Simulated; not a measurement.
# Gd: which structure wins at one pressure, part 2 of 4

Which of fcc, bcc, hcp, dhcp has the lowest enthalpy for Gd at one common pressure? The runs shown use PAW.

DFT PBE; a cell built from a prototype (fcc type), not taken from measurement. The steps go on from the part before.

## (6) Bcc relaxed under pressure, PAW

input.yaml reads:

```yaml
crystal:
  lattice:
    - [-1.591650515, 1.591650515, 1.591650515]
    - [1.591650515, -1.591650515, 1.591650515]
    - [1.591650515, 1.591650515, -1.591650515]
  atoms:
    - { symbol: Gd, position: [0.0, 0.0, 0.0], spin: 7.0 }
magnetization:
  spin_polarized: true
kpoints:
  mp_grid: { grid: [17, 17, 17] }
scf:
  occupations: { method: fermi_dirac, width: 0.05 }
hamiltonian:
  xc: pbe
  pseudopotentials: { kind: paw }
output:
  forces: true
  stress: true
  eigenvalues: true
relax:
  f_tol: 0.005
  max_steps: 40
  cell: { p_target: 70.0, stress_tol: 0.035 }
```

Launch:

```bash
dft run input.yaml --threads 2 --pin off --max-ram 7168MiB --backend cpu --events-out ev --progress --plain --runs-dir out
```

The program printed, shortened:

```text
[...]
Pseudopotentials: kind: paw
Pseudopotential: Gd, paw, valence charge 18, recommended cutoff 420 eV (normal)
Functional definition: PBE
[...]
Crystal: 1 atoms, lattice volume = 16.129 Å³
Basis set: ecut = 420 eV, 321 PW (Γ), exchange–correlation on 40×40×40 points (8 copies of the dense FFT grid, shifted against one another)
Bands: 17, of which v1, the nominal top of the filled ones, is band 9 counted from 1 (8 counted from 0)
[...]
relax step   2: F+E_penalty+E_count = -9330.07538132 eV  Δ(F+E_penalty+E_count) = -3.288e-1 eV  max|allowed force component| = 0.000e0 eV/Å  Δτ_max = 0.0000 Å  P = +65.432 GPa  Ω = 16.888 Å³  energy of the carried Pulay correction = -3.810e-4 eV  (11 SCF iters, dr2 threshold 1.00e-7 eV, [...]
SCF iter   7: F=—  HF=-9329.893706 eV  |F-HF|=—  |Δ(HF+E_count)|=   2.96e-7  Δρ=6.23e-6 (↑5.48e-6 ↓6.23e-6)  dr2=5.72e-9  dr2_m=3.17e-9  M=7.171 μB ∫|m|=7.171 μB  β_m=0.96  ethr=4.14e-9  ⟨swp⟩=2.1  Hψ=8365  notcnv=0
```

## (7) The output, continued: bcc relaxed under pressure, PAW files

The log, continued:

```text
SCF iter   8: F=—  HF=-9329.893706 eV  |F-HF|=—  |Δ(HF+E_count)|=   2.59e-8  Δρ=6.22e-7 (↑5.49e-7 ↓6.22e-7)  dr2=5.95e-11  dr2_m=3.49e-11  M=7.171 μB ∫|m|=7.171 μB  β_m=0.98  ethr=3.18e-11  ⟨swp⟩=2.7  Hψ=9733  notcnv=0
SCF iter   9: F=—  HF=-9329.893706 eV  |F-HF|=—  |Δ(HF+E_count)|=  1.71e-10  Δρ=9.43e-8 (↑4.43e-8 ↓9.43e-8)  dr2=8.74e-13  dr2_m=5.82e-13  M=7.171 μB ∫|m|=7.171 μB  β_m=0.99  ethr=1.00e-12  ⟨swp⟩=2.4  Hψ=9140  notcnv=0
SCF iter  10: F=-9329.893706 eV  HF=-9329.893706 eV  |F-HF|=3.64e-12  |Δ(HF+E_count)|=  7.28e-12  Δρ=5.05e-8 (↑1.01e-8 ↓5.05e-8)  dr2=2.74e-13  dr2_m=1.07e-13  M=7.171 μB ∫|m|=7.171 μB  ethr=1.00e-12  ⟨swp⟩=4.8  Hψ=23044  notcnv=0
SCF 3 converged in 10 iterations: F = -9329.893706 eV  dr2 = 2.74e-13
relax step   3: F+E_penalty+E_count = -9329.89370582 eV  Δ(F+E_penalty+E_count) = -1.471e-1 eV  max|allowed force component| = 0.000e0 eV/Å  Δτ_max = 0.0000 Å  P = +69.916 GPa  Ω = 16.458 Å³  energy of the carried Pulay correction = -1.671e-4 eV  (10 SCF iters, accepted)
Crystal: 1 atoms, lattice volume = 16.450 Å³
iter 1 solved again at ethr=1.13e-8 eV; its pass at ethr=3.10e-3 eV (dr2=2.04e-6 eV) is discarded
SCF iter   1: F=—  HF=-9329.890347 eV  |F-HF|=—  |Δ(HF+E_count)|=         —  Δρ=1.56e-4 (↑4.93e-5 ↓1.56e-4)  dr2=2.19e-6  dr2_m=1.43e-6  M=7.171 μB ∫|m|=7.171 μB  β_m=0.65  ethr=1.13e-8  ⟨swp⟩=2.2  Hψ=30339  notcnv=0
preconditioner: auto → none  [metal: Δε(μ)=0.010 eV  Ē_g=14.401 eV  σ=0.050 eV  W_gap=0.05  n_scr=0 (ndim 8)  ℏωp=36.6 eV  f_vac=0.000  D(μ)=2.28/eV (n_scr^D=42)]
SCF iter   2: F=—  HF=-9329.890348 eV  |F-HF|=—  |Δ(HF+E_count)|=   2.82e-7  Δρ=9.58e-5 (↑9.58e-5 ↓2.41e-5)  dr2=9.96e-7  dr2_m=4.52e-7  M=7.171 μB ∫|m|=7.171 μB  β_m=0.39  ethr=1.13e-8  ⟨swp⟩=2.0  Hψ=8622  notcnv=0
SCF iter   3: F=—  HF=-9329.890347 eV  |F-HF|=—  |Δ(HF+E_count)|=   2.96e-7  Δρ=4.45e-5 (↑3.65e-5 ↓4.45e-5)  dr2=1.10e-8  dr2_m=2.46e-7  M=7.171 μB ∫|m|=7.171 μB  β_m=0.52  ethr=5.54e-9  ⟨swp⟩=2.0  Hψ=8511  notcnv=0
SCF iter   4: F=—  HF=-9329.890348 eV  |F-HF|=—  |Δ(HF+E_count)|=   3.63e-7  Δρ=1.60e-5 (↑1.50e-5 ↓1.60e-5)  dr2=6.48e-9  dr2_m=3.30e-8  M=7.170 μB ∫|m|=7.170 μB  β_m=0.76  ethr=6.09e-11  ⟨swp⟩=2.5  Hψ=9232  notcnv=0
SCF iter   5: F=—  HF=-9329.890348 eV  |F-HF|=—  |Δ(HF+E_count)|=   2.31e-7  Δρ=8.56e-6 (↑7.85e-6 ↓8.56e-6)  dr2=3.37e-10  dr2_m=1.00e-8  M=7.170 μB ∫|m|=7.170 μB  β_m=0.88  ethr=3.60e-11  ⟨swp⟩=2.8  Hψ=9490  notcnv=0
SCF iter   6: F=-9329.890348 eV  HF=-9329.890348 eV  |F-HF|=1.89e-10  |Δ(HF+E_count)|=   6.53e-8  Δρ=2.03e-6 (↑1.39e-6 ↓2.03e-6)  dr2=1.05e-10  dr2_m=3.75e-10  M=7.169 μB ∫|m|=7.169 μB  ethr=1.87e-12  ⟨swp⟩=2.3  Hψ=21911  notcnv=0
SCF 4 converged in 6 iterations: F = -9329.890348 eV  dr2 = 1.05e-10
relax step   4: F+E_penalty+E_count = -9329.89034790 eV  Δ(F+E_penalty+E_count) = +3.358e-3 eV  max|allowed force component| = 0.000e0 eV/Å  Δτ_max = 0.0000 Å  P = +70.000 GPa  Ω = 16.450 Å³  energy of the carried Pulay correction = -1.633e-4 eV  (6 SCF iters, dr2 threshold 1.76e-8 eV, accepted)
[... 1 set-up line as earlier in the session ...]
iter 1 solved again at ethr=7.87e-9 eV; its pass at ethr=3.10e-3 eV (dr2=1.42e-6 eV) is discarded
SCF iter   1: F=—  HF=-9329.890524 eV  |F-HF|=—  |Δ(HF+E_count)|=         —  Δρ=2.47e-5 (↑1.30e-5 ↓2.47e-5)  dr2=4.55e-9  dr2_m=4.85e-8  M=7.169 μB ∫|m|=7.169 μB  β_m=0.65  ethr=7.87e-9  ⟨swp⟩=4.5  Hψ=48842  notcnv=0
SCF iter   2: F=—  HF=-9329.890524 eV  |F-HF|=—  |Δ(HF+E_count)|=   1.47e-7  Δρ=9.61e-6 (↑5.62e-6 ↓9.61e-6)  dr2=2.12e-9  dr2_m=7.60e-9  M=7.169 μB ∫|m|=7.169 μB  β_m=0.62  ethr=2.53e-11  ⟨swp⟩=2.4  Hψ=9001  notcnv=0
SCF iter   3: F=—  HF=-9329.890524 eV  |F-HF|=—  |Δ(HF+E_count)|=   1.10e-8  Δρ=2.89e-6 (↑2.89e-6 ↓2.01e-6)  dr2=1.99e-9  dr2_m=3.57e-10  M=7.169 μB ∫|m|=7.169 μB  β_m=0.50  ethr=1.18e-11  ⟨swp⟩=2.0  Hψ=8699  notcnv=0
SCF iter   4: F=—  HF=-9329.890524 eV  |F-HF|=—  |Δ(HF+E_count)|=   1.07e-9  Δρ=2.55e-7 (↑2.40e-7 ↓2.55e-7)  dr2=1.81e-12  dr2_m=7.13e-12  M=7.169 μB ∫|m|=7.169 μB  β_m=0.66  ethr=1.11e-11  ⟨swp⟩=2.0  Hψ=8525  notcnv=0
SCF iter   5: F=—  HF=-9329.890524 eV  |F-HF|=—  |Δ(HF+E_count)|=  3.09e-11  Δρ=1.74e-7 (↑6.64e-8 ↓1.74e-7)  dr2=2.45e-12  dr2_m=1.62e-12  M=7.169 μB ∫|m|=7.169 μB  β_m=0.83  ethr=1.00e-12  ⟨swp⟩=1.0  Hψ=5616  notcnv=0
SCF iter   6: F=—  HF=-9329.890524 eV  |F-HF|=—  |Δ(HF+E_count)|=  1.27e-11  Δρ=1.07e-7 (↑7.93e-8 ↓1.07e-7)  dr2=1.91e-13  dr2_m=1.21e-12  M=7.169 μB ∫|m|=7.169 μB  β_m=0.92  ethr=1.00e-12  ⟨swp⟩=1.0  Hψ=5610  notcnv=0
SCF iter   7: F=-9329.890524 eV  HF=-9329.890524 eV  |F-HF|=1.82e-12  |Δ(HF+E_count)|=  1.27e-11  Δρ=1.40e-7 (↑3.65e-8 ↓1.40e-7)  dr2=3.41e-12  dr2_m=4.66e-13  M=7.169 μB ∫|m|=7.169 μB  ethr=1.00e-12  ⟨swp⟩=5.1  Hψ=23544  notcnv=0
SCF 5 converged in 7 iterations: F = -9329.890524 eV  dr2 = 3.41e-12
relax step   5: F+E_penalty+E_count = -9329.89052375 eV  Δ(F+E_penalty+E_count) = -1.758e-4 eV  max|allowed force component| = 0.000e0 eV/Å  Δτ_max = 0.0000 Å  P = +70.015 GPa  Ω = 16.450 Å³  stress off target by 1.45e-2 GPa  SCF on the basis re-selected at this cell (its energy is not comparable with the rows above)  (7 SCF iters)
basis re-selected at this cell: Δ(F+E_penalty+E_count) = -1.758e-4 eV, ΔP = +0.014 GPa vs the last step (what re-selecting the basis moved, of the pressure what is left beyond the Pulay correction that the steps carried, after the strain that the cell walked since its last selection, with what the two solves' SCF thresholds leave and, on support functions, any second-order correction that the steps lacked; it is no measure of the basis error at this ecutwfc). This SCF's stress stands 1.45e-2 GPa from its target on what of the cell is left free (relax.cell.stress_tol is 3.50e-2 GPa) and its largest allowed force component is 0.00e0 eV/Å (relax.f_tol is 5.00e-3 eV/Å): within both
SCF converged after 7 iterations
Magnetization: 7.1691 μB (12.5845 up, 5.4155 down)
Absolute magnetization: 7.1691 μB (∫|ρ↑−ρ↓|, with the PAW one-centre terms)
Spin contamination: 0.0350 ħ² per cell (⟨S²⟩ above its minimum at these occupations)
Per-site moments (μB) at R_I (Å): [(6.943073906391444, 1.1446836657221644)]
Free energy (F): -9329.890524 eV
Harris-Foulkes:  -9329.890524 eV  (|F-HF|=1.82e-12)
Internal energy: -9329.872481 eV  (E = F + TS)
E sigma→0 (E₀):  -9329.881502 eV
Entropy (-TS):   -0.018043 eV (-18.043 meV/atom)
Fermi energy:    25.722550 eV
--- Per-component energies (eV) ---
  E_band       = 223.979270
  E_kinetic    = 423.734990
  E_local      = -1285.090342  (includes V_loc(G=0)·N_el)
  E_nonlocal   = 289.186936
  E_hartree    = 581.523595
  E_xc         = -240.606667
  E_vxc        = -263.121413  (∫ρ·V_xc dr)
  E_paw        = -6449.231383  (= ΣΔE_a)
  E_vpaw       = -103.778003  (= ΣTr[D̂ρ^β])
  E_aug_tail   = 0.000000  (compensation charges beyond the density's cutoff)
  E_ewald      = -2649.389611
  E_smearing   = -0.018043  (= −TS)
  E_closure    = 0.000000  (closes the sum)
  Σ components = -9329.890524   (vs F -9329.890524, Δ=0.00e0)
--- Forces (eV/Å), atoms counted from 1 ---
  atom   1  Gd    -0.00000000    -0.00000000    -0.00000000
  max |Σ_I F_I| component: 1.01e-31 eV/Å
--- Stress (GPa, compression-positive) ---
       70.014523      -0.000000      -0.000000
       -0.000000      70.014523      -0.000000
        0.000000       0.000000      70.014523
  P = ⅓ Tr σ = 70.0145 GPa (700.145 kbar)
--- Band table (eV; the first three rows and the last of 330) ---
  k-point 0 ↑: bands = ["-19.3028", "5.9093", "5.9093", "5.9093", "21.4946", "21.7276", "21.7276", "21.7276", "22.4785", "22.4785", "22.4785", "22.6824", "27.5908", "27.5908", "27.5908", "31.7790", "31.7790"]
  k-point 1 ↑: bands = ["-19.2722", "5.7033", "5.8534", "5.9048", "21.7229", "21.7331", "21.7390", "21.7568", "22.4568", "22.4659", "22.4706", "22.6511", "27.4449", "27.5952", "27.8715", "31.4982", "31.7876"]
  k-point 2 ↑: bands = ["-19.1835", "5.1423", "5.6965", "5.8918", "21.7191", "21.7482", "21.7732", "22.3769", "22.4153", "22.4502", "22.4527", "22.5976", "27.0513", "27.5726", "28.6721", "31.0235", "31.8284"]
  k-point 164 ↓: bands = ["-14.4933", "4.9299", "4.9753", "4.9753", "21.6332", "21.7328", "26.7283", "27.1979", "27.1979", "27.2026", "27.7760", "27.7760", "27.7897", "38.0180", "38.0180", "38.5338", "41.1012"]
--- Relaxed structure (4 steps of the walk, 3 accepted, 1 SCFs on fresh bases) ---
  F+E_penalty+E_count = -9329.89052375 eV   max|allowed force component| = 0.000e0 eV/Å   (the final SCF, on the basis selected at the relaxed cell)
  cell:  # Å, volume = 16.4499 Å³
    - [-1.6021416304040221, 1.6021416304040221, 1.6021416304040221]
    - [1.6021416304040221, -1.6021416304040221, 1.6021416304040221]
    - [1.6021416304040221, 1.6021416304040221, -1.6021416304040221]
  atoms:
    - { symbol: Gd, position: [0.0, 0.0, 0.0] }
```

It took 22 s on 2 threads of Arm Neoverse V1, shared host; peak memory 0.36 GiB.

The steps of the relaxation:

| step | energy from step 1 (eV/cell) | largest force component (eV/Å) | pressure (GPa) | volume (Å³) |
| --- | --- | --- | --- | --- |
| 1 | 0.0000 | 0.0000 | 73.65 | 16.13 |
| 2x | -0.3288 | 0.0000 | 65.43 | 16.89 |
| 3 | -0.1471 | 0.0000 | 69.92 | 16.46 |
| 4 | -0.1437 | 0.0000 | 70.00 | 16.45 |
| 5 | -0.1439 | 0.0000 | 70.01 | 16.45 |

Step 1 is the start. Step 5 repeats the geometry before on a plane-wave basis chosen anew for that cell, so the energy can jump there without any move; the table keeps such jumps. 1 step was tried and not accepted (2; marked x where the table lists them).

| input's cell | before | after | change |
| --- | --- | --- | --- |
| a (Å) | 2.757 | 2.775 | +0.7 % |
| b (Å) | 2.757 | 2.775 | +0.7 % |
| c (Å) | 2.757 | 2.775 | +0.7 % |
| volume (Å³/atom) | 16.13 | 16.45 | +2.0 % |

In short: pressure 70.01 GPa; no gap; spin moments Gd 6.94 μB.

## (8) Hcp relaxed under pressure, PAW

input.yaml reads:

```yaml
crystal:
  lattice:
    - [2.8435606412, 0.0, 0.0]
    - [-1.4217803206, 2.4625957525, 0.0]
    - [0.0, 0.0, 4.6065682388]
  atoms:
    - { symbol: Gd, position: [0.3333333333, 0.6666666667, 0.25], spin: 7.0 }
    - { symbol: Gd, position: [0.6666666667, 0.3333333333, 0.75], spin: 7.0 }
magnetization:
  spin_polarized: true
kpoints:
  mp_grid: { grid: [16, 16, 9] }
scf:
  occupations: { method: fermi_dirac, width: 0.05 }
hamiltonian:
  xc: pbe
  pseudopotentials: { kind: paw }
output:
  forces: true
  stress: true
  eigenvalues: true
  write_density: true
  write_potential: true
  elf: true
  volumetric_format: npy
relax:
  f_tol: 0.005
  max_steps: 40
  cell: { p_target: 70.0, stress_tol: 0.035 }
```

Launch:

```bash
dft run input.yaml --threads 2 --pin off --max-ram 7168MiB --backend cpu --events-out ev --progress --plain --runs-dir out
```

The program printed, shortened:

```text
[...]
[... 3 set-up lines as earlier in the session ...]
[...]
Crystal: 2 atoms, lattice volume = 32.258 Å³
Basis set: ecut = 420 eV, 615 PW (Γ), exchange–correlation on 40×40×64 points (8 copies of the dense FFT grid, shifted against one another)
Bands: 30, of which v1, the nominal top of the filled ones, is band 18 counted from 1 (17 counted from 0)
[...]
SCF iter   1: F=—  HF=-18659.833928 eV  |F-HF|=—  |Δ(HF+E_count)|=         —  Δρ=8.35e-5 (↑6.30e-5 ↓8.35e-5)  dr2=2.52e-7  dr2_m=1.55e-6  M=13.763 μB ∫|m|=13.763 μB  β_m=0.65  ethr=4.87e-10  ⟨swp⟩=3.0  Hψ=53755  notcnv=0
[...]
spin=Collinear: Kerker preconditioning applied to the charge; magnetization (m = ρ↑ − ρ↓) channel mixes plain (no charge-response kernel on spin).
```

[end of part 2 of 4]
